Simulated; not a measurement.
# Li: what a guessed cell relaxes into, part 3 of 4

Aim: relax a trial structure of Li and see where it ends, then test the end with a random kick.

DFT PBE, scalar-relativistic, plane waves, PAW.

### 7 Kicked and relaxed without symmetry

Atoms are moved at random (σ = 0.05 Å a coordinate) and the cell is strained at random (σ = 1.5 % a component).

The input, input.yaml:

```yaml
crystal:
  lattice:
    - [1.5243410895, -2.6423441505, -0.0471006355]
    - [-4.5315487785, -2.6183988426, 0.0544391809]
    - [0.173846073, -0.0858620663, -10.4703567764]
  atoms:
    - { symbol: Li, position: [0.0013204727, 0.9964784977, 0.1350978738] }
    - { symbol: Li, position: [0.5091478869, 0.5031301513, 0.1324033043] }
    - { symbol: Li, position: [0.5078402635, 0.4952041522, 0.871319087] }
    - { symbol: Li, position: [0.978298807, 0.0034557426, 0.8618682378] }
    - { symbol: Li, position: [0.4905478297, 0.8248576208, 0.3735352236] }
    - { symbol: Li, position: [1.0312345809, 0.3346774241, 0.373887584] }
    - { symbol: Li, position: [1.0122212988, 0.6663950263, 0.630702754] }
    - { symbol: Li, position: [0.4693888606, 0.1758013849, 0.6211859353] }
basis:
  ecutwfc: 420
kpoints:
  mp_grid: { grid: [8, 4, 2] }
hamiltonian:
  xc: pbe
scf:
  occupations: { method: gaussian, width: 0.2 }
  lower_state_search: "off"
output:
  forces: true
  stress: true
  eigenvalues: true
relax:
  adjacent_minimum: "off"
  f_tol: 0.025
  max_steps: 60
  cell: { stress_tol: 0.25 }
```

Run with:

```console
> dft run input.yaml --threads 1 --pin off --max-ram 2560MiB --backend cpu --events-out ev --progress --plain --runs-dir out
```

Log:

```text
Warning: RAYON_NUM_THREADS=1 ignored (pool sized by the plan → 1); use --threads N
Engine: dft, aarch64-unknown-linux-gnu
Pseudopotentials: kind: paw
Pseudopotential: Li, paw, valence charge 3, recommended cutoff 420 eV (normal), Li.paw
Functional definition: PBE
  parameter kappa = 0.804
  parameter beta = 0.06672455060314922
  exchange = pbe_x(kappa = kappa, mu = beta*pi^2/3)
  correlation = pbe_c(beta = beta)
Crystal: 8 atoms, lattice volume = 167.104 Å³
Basis set: ecut = 420 eV, 3261 PW (Γ), exchange–correlation on 48×72×144 points (8 copies of the dense FFT grid, shifted against one another)
Bands: 20, of which v1, the nominal top of the filled ones, is band 12 counted from 1 (11 counted from 0)
Symmetry: 1 space group operations
Space group: P1 (ITA 1), of the structure as read, at distance tolerance 5.5e-5 Å
k-points: 36 of 64 (time reversal used)
Non-local potential: Li, projectors of the file, l = 0: 3, l = 1: 2, l = 2: 1
PAW form: soft (Blöchl's): semilocal exchange-correlation on the pseudo side does not see the compensation charge
PAW one-centre angular grid: Li, 110 points (default); XC on 64 Gauss nodes
Initial density: superposition of atomic densities (neutral atoms: chi_scale 0, normalization atom), corrected by the library's trained network
Initial wavefunctions: pseudopotential atomic-orbital guess
Functional: x = pbe(κ = 0.804, μ = 0.2195149727645171), c = pbe(β = 0.06672455060314922)
SCF iter   1: F=—  HF=-1637.374033 eV  |F-HF|=—  |Δ(HF+E_count)|=         —  Δρ=5.70e-4  dr2=3.77e-3  ethr=1.77e-3  ⟨swp⟩=5.2  Hψ=3191  notcnv=0
preconditioner: auto → Kerker (q_TF=auto, 1.974 Å⁻¹)  [metal: Δε(μ)=0.022 eV  Ē_g=3.890 eV  σ=0.200 eV  W_gap=0.06  n_scr=16 (ndim 8)  ℏωp=8.1 eV  f_vac=0.000  D(μ)=4.28/eV (n_scr^D=22)]
SCF iter   2: F=—  HF=-1637.373073 eV  |F-HF|=—  |Δ(HF+E_count)|=   9.59e-4  Δρ=3.75e-4  dr2=1.34e-3  ethr=1.57e-5  ⟨swp⟩=1.0  Hψ=1009  notcnv=0
SCF iter   3: F=—  HF=-1637.372961 eV  |F-HF|=—  |Δ(HF+E_count)|=   1.12e-4  Δρ=6.75e-5  dr2=2.14e-5  ethr=5.58e-6  ⟨swp⟩=1.2  Hψ=665  notcnv=0
SCF iter   4: F=—  HF=-1637.372929 eV  |F-HF|=—  |Δ(HF+E_count)|=   3.25e-5  Δρ=1.67e-5  dr2=8.49e-7  ethr=8.94e-8  ⟨swp⟩=2.0  Hψ=767  notcnv=0
iter 5 did not close the SCF: its close was put off for the readings that it lacked (scf_convergence_deferred on its scf_iter line)
SCF iter   5: F=-1637.372929 eV  HF=-1637.372929 eV  |F-HF|=3.81e-8  |Δ(HF+E_count)|=   7.54e-8  Δρ=4.47e-6  dr2=8.50e-8  ethr=3.54e-9  ⟨swp⟩=2.1  Hψ=1035  notcnv=0
SCF iter   6: F=-1637.372929 eV  HF=-1637.372929 eV  |F-HF|=2.01e-9  |Δ(HF+E_count)|=   1.57e-8  Δρ=8.90e-7  dr2=4.09e-9  ethr=3.54e-10  ⟨swp⟩=5.2  Hψ=2868  notcnv=0
SCF 1 converged in 6 iterations: F = -1637.372929 eV  dr2 = 4.09e-9
relax step   1: F+E_penalty+E_count = -1637.37292857 eV  Δ(F+E_penalty+E_count) = +0.000e0 eV  max|allowed force component| = 9.869e-2 eV/Å  Δτ_max = 0.0000 Å  P = -0.301 GPa  Ω = 167.104 Å³  (6 SCF iters, dr2 threshold 1.00e-7 eV, accepted)
Crystal: 8 atoms, lattice volume = 164.069 Å³
Basis set: ecut = 420 eV, 3189 PW (Γ), exchange–correlation on 48×72×144 points (8 copies of the dense FFT grid, shifted against one another)
Initial density: handed on by an earlier stage of this run
Initial wavefunctions: those handed on with the density
iter 1 solved again at ethr=4.46e-4 eV; its pass at ethr=3.10e-3 eV (dr2=1.07e-1 eV) is discarded
SCF iter   1: F=—  HF=-1637.422486 eV  |F-HF|=—  |Δ(HF+E_count)|=         —  Δρ=2.28e-3  dr2=1.10e-1  ethr=4.46e-4  ⟨swp⟩=1.0  Hψ=4539  notcnv=0
preconditioner: auto → Kerker (q_TF=auto, 1.980 Å⁻¹)  [metal: Δε(μ)=0.003 eV  Ē_g=3.936 eV  σ=0.200 eV  W_gap=0.01  n_scr=16 (ndim 8)  ℏωp=8.2 eV  f_vac=0.000  D(μ)=4.25/eV (n_scr^D=22)]
SCF iter   2: F=—  HF=-1637.413250 eV  |F-HF|=—  |Δ(HF+E_count)|=   9.24e-3  Δρ=1.37e-3  dr2=3.46e-2  ethr=4.46e-4  ⟨swp⟩=1.0  Hψ=720  notcnv=0
SCF iter   3: F=—  HF=-1637.408521 eV  |F-HF|=—  |Δ(HF+E_count)|=   4.73e-3  Δρ=1.97e-4  dr2=2.99e-4  ethr=1.44e-4  ⟨swp⟩=1.0  Hψ=721  notcnv=0
SCF iter   4: F=—  HF=-1637.408446 eV  |F-HF|=—  |Δ(HF+E_count)|=   7.49e-5  Δρ=2.26e-5  dr2=3.34e-6  ethr=1.25e-6  ⟨swp⟩=1.9  Hψ=799  notcnv=0
SCF iter   5: F=-1637.408445 eV  HF=-1637.408446 eV  |F-HF|=1.28e-7  |Δ(HF+E_count)|=   5.56e-7  Δρ=7.94e-6  dr2=3.18e-7  ethr=3.33e-9  ⟨swp⟩=6.3  Hψ=3320  notcnv=0
SCF 2 converged in 5 iterations: F = -1637.408445 eV  dr2 = 3.18e-7
relax step   2: F+E_penalty+E_count = -1637.40844548 eV  Δ(F+E_penalty+E_count) = -3.552e-2 eV  max|allowed force component| = 5.012e-2 eV/Å  Δτ_max = 0.1164 Å  P = -0.090 GPa  Ω = 164.069 Å³  energy of the carried Pulay correction = +1.943e-5 eV  (5 SCF iters, dr2 threshold 8.00e-7 eV, accepted)
Crystal: 8 atoms, lattice volume = 162.394 Å³
Basis set: ecut = 420 eV, 3165 PW (Γ), exchange–correlation on 48×72×144 points (8 copies of the dense FFT grid, shifted against one another)
iter 1 solved again at ethr=1.70e-5 eV; its pass at ethr=3.10e-3 eV (dr2=4.07e-3 eV) is discarded
SCF iter   1: F=—  HF=-1637.451061 eV  |F-HF|=—  |Δ(HF+E_count)|=         —  Δρ=1.04e-3  dr2=5.53e-3  ethr=1.70e-5  ⟨swp⟩=1.2  Hψ=4654  notcnv=0
eigensolver tolerance schedule calibrated: the retry pair's looser diagonalisation under-reported the residual by θ = 0.26 (0.12/decade); ethr = c·dr2/N_el runs at the constant in force after the calibration composes with the one it found (an armed cap, an earlier calibration), c = 7.4e-2
preconditioner: auto → Kerker (q_TF=auto, 1.984 Å⁻¹)  [metal: Δε(μ)=0.016 eV  Ē_g=3.963 eV  σ=0.200 eV  W_gap=0.05  n_scr=16 (ndim 8)  ℏωp=8.2 eV  f_vac=0.000  D(μ)=3.96/eV (n_scr^D=18)]
SCF iter   2: F=—  HF=-1637.450786 eV  |F-HF|=—  |Δ(HF+E_count)|=   2.75e-4  Δρ=6.35e-4  dr2=2.05e-3  ethr=1.70e-5  ⟨swp⟩=1.0  Hψ=720  notcnv=0
SCF iter   3: F=—  HF=-1637.450650 eV  |F-HF|=—  |Δ(HF+E_count)|=   1.36e-4  Δρ=9.51e-5  dr2=2.17e-5  ethr=6.29e-6  ⟨swp⟩=1.2  Hψ=732  notcnv=0
SCF iter   4: F=—  HF=-1637.450639 eV  |F-HF|=—  |Δ(HF+E_count)|=   1.09e-5  Δρ=1.03e-5  dr2=4.39e-7  ethr=6.68e-8  ⟨swp⟩=2.1  Hψ=845  notcnv=0
SCF iter   5: F=-1637.450639 eV  HF=-1637.450639 eV  |F-HF|=1.47e-8  |Δ(HF+E_count)|=   4.82e-8  Δρ=3.57e-6  dr2=5.05e-8  ethr=1.11e-9  ⟨swp⟩=4.9  Hψ=2816  notcnv=0
SCF 3 converged in 5 iterations: F = -1637.450639 eV  dr2 = 5.05e-8
relax step   3: F+E_penalty+E_count = -1637.45063899 eV  Δ(F+E_penalty+E_count) = -4.219e-2 eV  max|allowed force component| = 7.476e-2 eV/Å  Δτ_max = 0.2000 Å  P = +0.026 GPa  Ω = 162.394 Å³  energy of the carried Pulay correction = +3.031e-5 eV  (5 SCF iters, dr2 threshold 3.62e-7 eV, accepted)
Crystal: 8 atoms, lattice volume = 160.624 Å³
Basis set: ecut = 420 eV, 3111 PW (Γ), exchange–correlation on 48×72×144 points (8 copies of the dense FFT grid, shifted against one another)
iter 1 solved again at ethr=1.48e-4 eV; its pass at ethr=3.10e-3 eV (dr2=3.56e-2 eV) is discarded
SCF iter   1: F=—  HF=-1637.517115 eV  |F-HF|=—  |Δ(HF+E_count)|=         —  Δρ=1.51e-3  dr2=4.16e-2  ethr=1.48e-4  ⟨swp⟩=1.0  Hψ=4785  notcnv=0
eigensolver tolerance schedule calibrated: the retry pair's looser diagonalisation under-reported the residual by θ = 0.14 (0.11/decade); ethr = c·dr2/N_el runs at the constant in force after the calibration composes with the one it found (an armed cap, an earlier calibration), c = 8.5e-2
preconditioner: auto → Kerker (q_TF=auto, 1.987 Å⁻¹)  [metal: Δε(μ)=0.020 eV  Ē_g=3.999 eV  σ=0.200 eV  W_gap=0.06  n_scr=16 (ndim 8)  ℏωp=8.3 eV  f_vac=0.000  D(μ)=3.36/eV (n_scr^D=16)]
SCF iter   2: F=—  HF=-1637.514279 eV  |F-HF|=—  |Δ(HF+E_count)|=   2.84e-3  Δρ=9.03e-4  dr2=1.33e-2  ethr=1.47e-4  ⟨swp⟩=1.0  Hψ=720  notcnv=0
SCF iter   3: F=—  HF=-1637.512916 eV  |F-HF|=—  |Δ(HF+E_count)|=   1.36e-3  Δρ=1.42e-4  dr2=8.18e-5  ethr=4.70e-5  ⟨swp⟩=1.1  Hψ=724  notcnv=0
SCF iter   4: F=—  HF=-1637.512910 eV  |F-HF|=—  |Δ(HF+E_count)|=   6.33e-6  Δρ=2.60e-5  dr2=3.32e-6  ethr=2.89e-7  ⟨swp⟩=2.6  Hψ=996  notcnv=0
SCF iter   5: F=-1637.512909 eV  HF=-1637.512909 eV  |F-HF|=2.49e-7  |Δ(HF+E_count)|=   8.67e-7  Δρ=7.53e-6  dr2=3.41e-7  ethr=2.70e-9  ⟨swp⟩=6.7  Hψ=3664  notcnv=0
SCF 4 converged in 5 iterations: F = -1637.512909 eV  dr2 = 3.41e-7
relax step   4: F+E_penalty+E_count = -1637.51290878 eV  Δ(F+E_penalty+E_count) = -6.227e-2 eV  max|allowed force component| = 7.351e-2 eV/Å  Δτ_max = 0.1970 Å  P = +0.143 GPa  Ω = 160.624 Å³  energy of the carried Pulay correction = +4.193e-5 eV  (5 SCF iters, dr2 threshold 7.64e-7 eV, accepted)
Crystal: 8 atoms, lattice volume = 160.272 Å³
Basis set: ecut = 420 eV, 3129 PW (Γ), exchange–correlation on 48×72×144 points (8 copies of the dense FFT grid, shifted against one another)
iter 1 solved again at ethr=3.76e-4 eV; its pass at ethr=3.10e-3 eV (dr2=9.02e-2 eV) is discarded
SCF iter   1: F=—  HF=-1637.569340 eV  |F-HF|=—  |Δ(HF+E_count)|=         —  Δρ=1.96e-3  dr2=9.65e-2  ethr=3.76e-4  ⟨swp⟩=1.0  Hψ=4983  notcnv=0
preconditioner: auto → Kerker (q_TF=auto, 1.988 Å⁻¹)  [metal: Δε(μ)=0.044 eV  Ē_g=4.016 eV  σ=0.200 eV  W_gap=0.12  n_scr=16 (ndim 8)  ℏωp=8.3 eV  f_vac=0.000  D(μ)=3.15/eV (n_scr^D=14)]
SCF iter   2: F=—  HF=-1637.562950 eV  |F-HF|=—  |Δ(HF+E_count)|=   6.39e-3  Δρ=1.14e-3  dr2=3.01e-2  ethr=3.76e-4  ⟨swp⟩=1.0  Hψ=720  notcnv=0
SCF iter   3: F=—  HF=-1637.560096 eV  |F-HF|=—  |Δ(HF+E_count)|=   2.85e-3  Δρ=1.61e-4  dr2=8.65e-5  ethr=1.25e-4  ⟨swp⟩=1.0  Hψ=720  notcnv=0
SCF iter   4: F=—  HF=-1637.560119 eV  |F-HF|=—  |Δ(HF+E_count)|=   2.28e-5  Δρ=4.27e-5  dr2=6.00e-6  ethr=3.61e-7  ⟨swp⟩=2.4  Hψ=1166  notcnv=0
SCF iter   5: F=-1637.560117 eV  HF=-1637.560118 eV  |F-HF|=7.14e-7  |Δ(HF+E_count)|=   1.36e-6  Δρ=9.80e-6  dr2=7.08e-7  ethr=3.33e-9  ⟨swp⟩=7.2  Hψ=3852  notcnv=0
SCF 5 converged in 5 iterations: F = -1637.560117 eV  dr2 = 7.08e-7
relax step   5: F+E_penalty+E_count = -1637.56011711 eV  Δ(F+E_penalty+E_count) = -4.721e-2 eV  max|allowed force component| = 2.865e-2 eV/Å  Δτ_max = 0.1960 Å  P = +0.150 GPa  Ω = 160.272 Å³  energy of the carried Pulay correction = +4.425e-5 eV  (5 SCF iters, dr2 threshold 8.00e-7 eV, accepted)
Crystal: 8 atoms, lattice volume = 161.599 Å³
Basis set: ecut = 420 eV, 3153 PW (Γ), exchange–correlation on 48×72×144 points (8 copies of the dense FFT grid, shifted against one another)
iter 1 solved again at ethr=4.35e-6 eV; its pass at ethr=3.10e-3 eV (dr2=1.04e-3 eV) is discarded
SCF iter   1: F=—  HF=-1637.571302 eV  |F-HF|=—  |Δ(HF+E_count)|=         —  Δρ=3.82e-4  dr2=1.16e-3  ethr=4.35e-6  ⟨swp⟩=2.1  Hψ=5091  notcnv=0
preconditioner: auto → Kerker (q_TF=auto, 1.985 Å⁻¹)  [metal: Δε(μ)=0.021 eV  Ē_g=4.008 eV  σ=0.200 eV  W_gap=0.06  n_scr=16 (ndim 8)  ℏωp=8.3 eV  f_vac=0.000  D(μ)=2.88/eV (n_scr^D=12)]
SCF iter   2: F=—  HF=-1637.571205 eV  |F-HF|=—  |Δ(HF+E_count)|=   9.77e-5  Δρ=2.49e-4  dr2=4.52e-4  ethr=4.35e-6  ⟨swp⟩=1.0  Hψ=720  notcnv=0
SCF iter   3: F=—  HF=-1637.571146 eV  |F-HF|=—  |Δ(HF+E_count)|=   5.83e-5  Δρ=3.46e-5  dr2=5.47e-6  ethr=1.88e-6  ⟨swp⟩=1.5  Hψ=744  notcnv=0
SCF iter   4: F=—  HF=-1637.571170 eV  |F-HF|=—  |Δ(HF+E_count)|=   2.32e-5  Δρ=7.63e-6  dr2=2.22e-7  ethr=1.75e-9  ⟨swp⟩=8.1  Hψ=4052  notcnv=0
SCF iter   5: F=-1637.571170 eV  HF=-1637.571170 eV  |F-HF|=2.39e-10  |Δ(HF+E_count)|=   1.41e-8  Δρ=2.24e-6  dr2=1.49e-8  ethr=9.26e-10  ⟨swp⟩=2.9  Hψ=2112  notcnv=0
SCF 6 converged in 5 iterations: F = -1637.571170 eV  dr2 = 1.49e-8
relax step   6: F+E_penalty+E_count = -1637.57116950 eV  Δ(F+E_penalty+E_count) = -1.105e-2 eV  max|allowed force component| = 3.760e-3 eV/Å  Δτ_max = 0.0423 Å  P = +0.026 GPa  Ω = 161.599 Å³  energy of the carried Pulay correction = +3.552e-5 eV  (5 SCF iters, dr2 threshold 4.20e-7 eV, accepted)
Initial wavefunctions: pseudopotential atomic-orbital guess (no wavefunctions were taken with the density)
iter 1 solved again at ethr=3.90e-9 eV; its pass at ethr=3.10e-3 eV (dr2=9.36e-7 eV) is discarded
SCF iter   1: F=—  HF=-1637.570864 eV  |F-HF|=—  |Δ(HF+E_count)|=         —  Δρ=1.57e-4  dr2=9.10e-7  ethr=3.90e-9  ⟨swp⟩=2.7  Hψ=4754  notcnv=0
preconditioner: auto → Kerker (q_TF=auto, 1.985 Å⁻¹)  [metal: Δε(μ)=0.022 eV  Ē_g=4.008 eV  σ=0.200 eV  W_gap=0.06  n_scr=16 (ndim 8)  ℏωp=8.3 eV  f_vac=0.000  D(μ)=2.88/eV (n_scr^D=12)]
SCF iter   2: F=—  HF=-1637.571031 eV  |F-HF|=—  |Δ(HF+E_count)|=   1.67e-4  Δρ=7.93e-5  dr2=2.33e-7  ethr=3.79e-9  ⟨swp⟩=2.0  Hψ=1166  notcnv=0
SCF iter   3: F=-1637.571079 eV  HF=-1637.571079 eV  |F-HF|=6.12e-9  |Δ(HF+E_count)|=   4.85e-5  Δρ=1.24e-6  dr2=1.37e-9  ethr=8.33e-12  ⟨swp⟩=3.6  Hψ=2899  notcnv=0
SCF 7 converged in 3 iterations: F = -1637.571079 eV  dr2 = 1.37e-9
relax step   7: F+E_penalty+E_count = -1637.57107946 eV  Δ(F+E_penalty+E_count) = +9.005e-5 eV  max|allowed force component| = 3.755e-3 eV/Å  Δτ_max = 0.0000 Å  P = +0.026 GPa  Ω = 161.599 Å³  stress off target by 1.32e-1 GPa  SCF on the basis re-selected at this cell (its energy is not comparable with the rows above)  (3 SCF iters)
basis re-selected at this cell: Δ(F+E_penalty+E_count) = +9.005e-5 eV, ΔP = +0.001 GPa vs the last step (what re-selecting the basis moved, of the pressure what is left beyond the Pulay correction that the steps carried, after the strain that the cell walked since its last selection, with what the two solves' SCF thresholds leave and, on support functions, any second-order correction that the steps lacked; it is no measure of the basis error at this ecutwfc). This SCF's stress stands 1.32e-1 GPa from its target on what of the cell is left free (relax.cell.stress_tol is 2.50e-1 GPa) and its largest allowed force component is 3.75e-3 eV/Å (relax.f_tol is 2.50e-2 eV/Å): within both
SCF converged after 3 iterations
Free energy (F): -1637.571079 eV
Harris-Foulkes:  -1637.571079 eV  (|F-HF|=6.12e-9)
Internal energy: -1637.513500 eV  (E = F + TS)
E sigma→0 (E₀):  -1637.542290 eV
Entropy (-TS):   -0.057579 eV (-7.197 meV/atom)
Fermi energy:    1.015604 eV
--- Per-component energies (eV) ---
  E_band       = -730.265238
  E_kinetic    = 169.658653
  E_local      = -1056.732854  (includes V_loc(G=0)·N_el)
  E_nonlocal   = -265.932686
  E_hartree    = 313.769633
  E_xc         = -80.579506
  E_vxc        = -103.728543  (∫ρ·V_xc dr)
  E_paw        = -168.093782  (= ΣΔE_a)
  E_vpaw       = -101.069254  (= ΣTr[D̂ρ^β])
  E_aug_tail   = 0.000074  (compensation charges beyond the density's cutoff)
  E_ewald      = -549.603032
  E_smearing   = -0.057579  (= −TS)
  E_closure    = -0.000000  (closes the sum)
  Σ components = -1637.571079   (vs F -1637.571079, Δ=0.00e0)
--- Forces (eV/Å), atoms counted from 1 ---
  atom   1  Li    -0.00127046    -0.00315659    -0.00012280
  atom   2  Li    -0.00204066    -0.00265745    -0.00132422
  atom   3  Li     0.00277436     0.00217212     0.00154355
  atom   4  Li     0.00087919     0.00375477     0.00008601
  atom   5  Li     0.00324086    -0.00062133     0.00049696
  atom   6  Li     0.00313690    -0.00158869     0.00098349
  atom   7  Li    -0.00343160     0.00126385    -0.00140553
  atom   8  Li    -0.00328850     0.00083336    -0.00025745
  max |Σ_I F_I| component: 8.83e-8 eV/Å
--- Stress (GPa, compression-positive) ---
       -0.013332      -0.058321       0.008656
       -0.058321      -0.031355      -0.029627
        0.008656      -0.029627       0.123195
  P = ⅓ Tr σ = 0.0262 GPa (0.262 kbar)
--- Band table (eV; the first three rows and the last of 36) ---
  k-point 0: bands = ["-45.4791", "-45.4697", "-45.4681", "-45.4597", "-45.4590", "-45.4587", "-45.4540", "-45.4527", "-2.5436", "-1.4269", "-1.4263", "1.0108", "1.2541", "1.3106", "1.8955", "1.9682", "3.9482", "4.6538", "4.7181", "6.0501"]
  k-point 1: bands = ["-45.4778", "-45.4738", "-45.4639", "-45.4600", "-45.4597", "-45.4590", "-45.4540", "-45.4527", "-2.2648", "-2.2623", "-0.0919", "-0.0904", "1.2288", "1.4738", "1.5334", "2.2428", "4.2480", "5.4047", "5.7110", "5.7209"]
  k-point 2: bands = ["-45.4765", "-45.4684", "-45.4656", "-45.4634", "-45.4600", "-45.4576", "-45.4564", "-45.4529", "-2.2862", "-1.3209", "-1.0058", "-0.2451", "0.4251", "1.2215", "1.3044", "2.9510", "4.0905", "4.7717", "5.0233", "7.0914"]
  k-point 35: bands = ["-45.4631", "-45.4616", "-45.4603", "-45.4566", "-45.4560", "-45.4545", "-45.4537", "-45.4490", "0.8672", "1.0783", "1.1441", "1.7256", "1.8040", "1.8149", "1.8577", "3.4940", "3.7343", "4.4086", "4.4932", "4.7772"]
--- Relaxed structure (6 steps of the walk, 6 accepted, 1 SCFs on fresh bases) ---
  F+E_penalty+E_count = -1637.57107946 eV   max|allowed force component| = 3.755e-3 eV/Å   (the final SCF, on the basis selected at the relaxed cell)
  cell:  # Å, volume = 161.5985 Å³
    - [1.580092154963543, -2.6297801522922053, -0.07921220411486696]
    - [-4.598416387916043, -2.554152497548176, 0.38552515598661]
    - [0.8134627572118306, 0.1457172781023942, -10.082914992971192]
  atoms:
    - { symbol: Li, position: [0.16990498257174924, 0.9316087171534145, 0.12530373564632818] }
    - { symbol: Li, position: [0.6700104001515425, 0.43151078540181936, 0.12517940199748595] }
    - { symbol: Li, position: [0.3296704896335743, 0.5686743146096479, 0.8748162156716057] }
    - { symbol: Li, position: [0.8306472369555629, 0.0685191161271475, 0.8747110015194017] }
    - { symbol: Li, position: [0.55184889052798, 0.8104354113879554, 0.37512734806211023] }
    - { symbol: Li, position: [1.0515702807305172, 0.3104051268555364, 0.3751728209006877] }
    - { symbol: Li, position: [0.9481815237922554, 0.6894087891947958, 0.624787832334739] }
    - { symbol: Li, position: [0.4481661957368189, 0.18943773916968415, 0.6249016436676422] }
```

Wall time 2.2 min (1 thread of Arm Neoverse N1, shared host); peak memory 0.37 GiB.

Step by step:

```
step  E - E(step 1) (eV/cell)  largest force component (eV/Å)  pressure (GPa)  volume (Å³)
   1                   0.0000                          0.0987           -0.30       167.10
   2                  -0.0355                          0.0501           -0.09       164.07
   3                  -0.0777                          0.0748            0.03       162.39
   4                  -0.1400                          0.0735            0.14       160.62
   5                  -0.1872                          0.0287            0.15       160.27
   6                  -0.1982                          0.0038            0.03       161.60
   7                  -0.1981                          0.0038            0.03       161.60
```

Step 1 is the start. Step 7 repeats the geometry before it on a plane-wave basis chosen anew for that cell, so its energy need not be comparable with the rows above.

|  | before | after | change |
| --- | --- | --- | --- |
| a (Å) | 3.051 | 3.069 | +0.6 % |
| b (Å) | 5.234 | 5.274 | +0.8 % |
| c (Å) | 10.472 | 10.117 | -3.4 % |
| α (°) | 91.18 | 98.62 | +8.2 % |
| β (°) | 88.23 | 86.86 | -1.6 % |
| γ (°) | 89.97 | 92.05 | +2.3 % |
| volume (Å³/atom) | 20.89 | 20.20 | -3.3 % |
| shortest distance (Å) | 2.734 | 2.967 | +8.5 % |
| space group (0.01 Å) | P1 | P-1 | changed |

Against the unmoved cell on the same mesh the energy changed by -23.3 meV/atom and the volume by -0.4 %. At a tolerance of 0.1 Å, which suits this loose relaxation, its space group is C2/m. The end is relaxed again on a finer mesh, to see whether the gain is real. In a metal a coarse mesh leaves noise of tens of meV/atom between unlike cells.

### 8 The kicked end on a coarse mesh

The end of the kicked run is made exact in the group found at a tolerance of 0.05 Å and reduced to its primitive cell.

The input, input.yaml:

```yaml
crystal:
  lattice:
    - [3.0032177126, 0.0, 0.0]
    - [-1.4716064357, 2.6931550158, 0.0]
    - [-0.4828677348, -1.4885569282, 9.9898553727]
  atoms:
    - { symbol: Li, position: [0.2621220663, 0.3636395089, 0.1252415688] }
    - { symbol: Li, position: [0.7378779337, 0.6363604911, 0.8747584312] }
    - { symbol: Li, position: [0.7543095462, 0.116439401, 0.3751500845] }
    - { symbol: Li, position: [0.2456904538, 0.883560599, 0.6248499155] }
basis:
  ecutwfc: 420
kpoints:
  mp_grid: { grid: [6, 6, 2] }
hamiltonian:
  xc: pbe
scf:
  occupations: { method: gaussian, width: 0.1 }
  lower_state_search: "off"
output:
  forces: true
  stress: true
  eigenvalues: true
```

Run with:

```console
> dft run input.yaml --threads 1 --pin off --max-ram 2560MiB --backend cpu --events-out ev --progress --plain --runs-dir out
```

Log, cut to the lines that bear on the results:

```text
Warning: RAYON_NUM_THREADS=1 ignored (pool sized by the plan → 1); use --threads N
[...]
[... 3 set-up lines as earlier in the session ...]
[...]
Crystal: 4 atoms, lattice volume = 80.799 Å³
Basis set: ecut = 420 eV, 1561 PW (Γ), exchange–correlation on 48×48×144 points (8 copies of the dense FFT grid, shifted against one another)
[...]
  atom   3  Li     0.00071187     0.00305194    -0.00093560
  atom   4  Li    -0.00071187    -0.00305194     0.00093560
[...]
--- Stress (GPa, compression-positive) ---
        0.216527       0.168711      -0.042963
        0.168711       0.040274       0.545194
       -0.042963       0.545194      -0.102933
  P = ⅓ Tr σ = 0.0513 GPa (0.513 kbar)
--- Band table (eV; the first three rows and the last of 40) ---
  k-point 0: bands = ["-45.4816", "-45.4722", "-45.4708", "-45.4614", "-2.5434", "-1.4269", "-1.4260", "1.0112", "3.9482", "9.0062"]
[...]
```

Run time: 3.4 s. Hardware: 1 thread of Arm Neoverse N1, shared host; peak memory 0.3 GiB.

Read-out: pressure 0.1 GPa, largest force 0.00 eV/Å, gap on this mesh none (metal). The relaxation goes to the converged mesh at once.

(Continued in part 4 of 4.)
